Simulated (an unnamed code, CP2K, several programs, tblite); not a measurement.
Energy against volume for an ordered 4-atom cell of MgGeAs2 on the zincblende lattice (P-4m2), at fixed shape and fractional coordinates, computed by several methods (PBE and r2SCAN, where shown, with plane waves in the unnamed code); the cell shown is that of r2SCAN. With free coordinates or axes held, a curve is too stiff, and on another method's shape its minimum isn't the method's own volume. Space group P-4m2 (No. 115), tetragonal; conventional cell a = 4.027 Å, c = 6.078 Å, 24.64 Å³ an atom. Around Mg lie 4 As at 2.58 Å; around As lie 2 Ge at 2.47 Å and 2 Mg at 2.58 Å; around Ge lie 4 As at 2.47 Å. Values at 0 K without nuclear motion; spin polarisation is off, and the phase may be a hypothetical one. Energies count from each curve's lowest point; fits are third-order Birch-Murnaghan.

```
CELL_PARAMETERS angstrom
4.02708 0.00000 0.00000
0.00000 4.02708 0.00000
0.00000 0.00000 6.07790
ATOMIC_POSITIONS crystal
Mg 0.00000 0.00000 0.00000
As 0.00000 0.50000 0.26423
Ge 0.50000 0.50000 0.50000
As 0.50000 0.00000 0.73577
```

PBE/SZV (CP2K), on the shape of the cell shown:
```
V (Å³/atom)  E (meV/atom)
     21.685        127.08
     23.163         39.30
     24.642          4.23
     26.120          0.00
     27.599         22.88
```
The points scatter about the fit by more than 0.3 meV an atom, so no fit is quoted.

light PBE (260 eV and a coarse mesh), on the shape of the cell shown:

| V (Å³/atom) | E (meV/atom) |
| --- | --- |
| 22.671 | 166.25 |
| 23.656 | 84.00 |
| 24.642 | 47.08 |
| 25.628 | 38.49 |
| 26.613 | 0.00 |
| 27.599 | 15.44 |

The points scatter about the fit by more than 0.3 meV an atom, since at so low a cutoff the number of plane waves jumps with the volume, so no fit is quoted.

r2SCAN, on the shape of its own relaxed cell:
```csv
V (Å³/atom),E (meV/atom)
23.163,18.02
23.903,4.28
24.642,0.00
25.381,3.85
26.120,14.58
```
V₀ = 24.64 Å³ an atom and B₀ = 58 GPa.

GFN2-xTB (tblite), on the shape of the cell shown, as a cluster of 72 atoms at the zone centre:
```csv
V (Å³/atom),E (meV/atom)
21.685,52.88
23.163,11.97
24.642,0.00
26.120,0.68
27.599,13.86
```
The points scatter about the fit by more than 0.3 meV an atom, so no fit is quoted.

**Question.** PBE, on the shape of its own relaxed cell, gives
```tsv
V (Å³/atom)	E (meV/atom)
24.028	16.61
24.795	3.92
25.562	0.00
26.329	3.52
27.096	13.38
```
What equilibrium volume and bulk modulus follow?

**Answer.** V₀ = 25.56 Å³ an atom and B₀ = 52 GPa.

Wall time of the runs, where recorded: PBE single point in the unnamed code (11 runs, 4 atoms), 0.58 to 4.5 s each on 2 threads; r2SCAN single point in the unnamed code (5 runs, 4 atoms), 8.6 to 9 s each on 2 threads. They ran on Arm Neoverse V2. Each time covers all that its run computed. The hosts were shared, so the times are rough. The unnamed code was a development build.
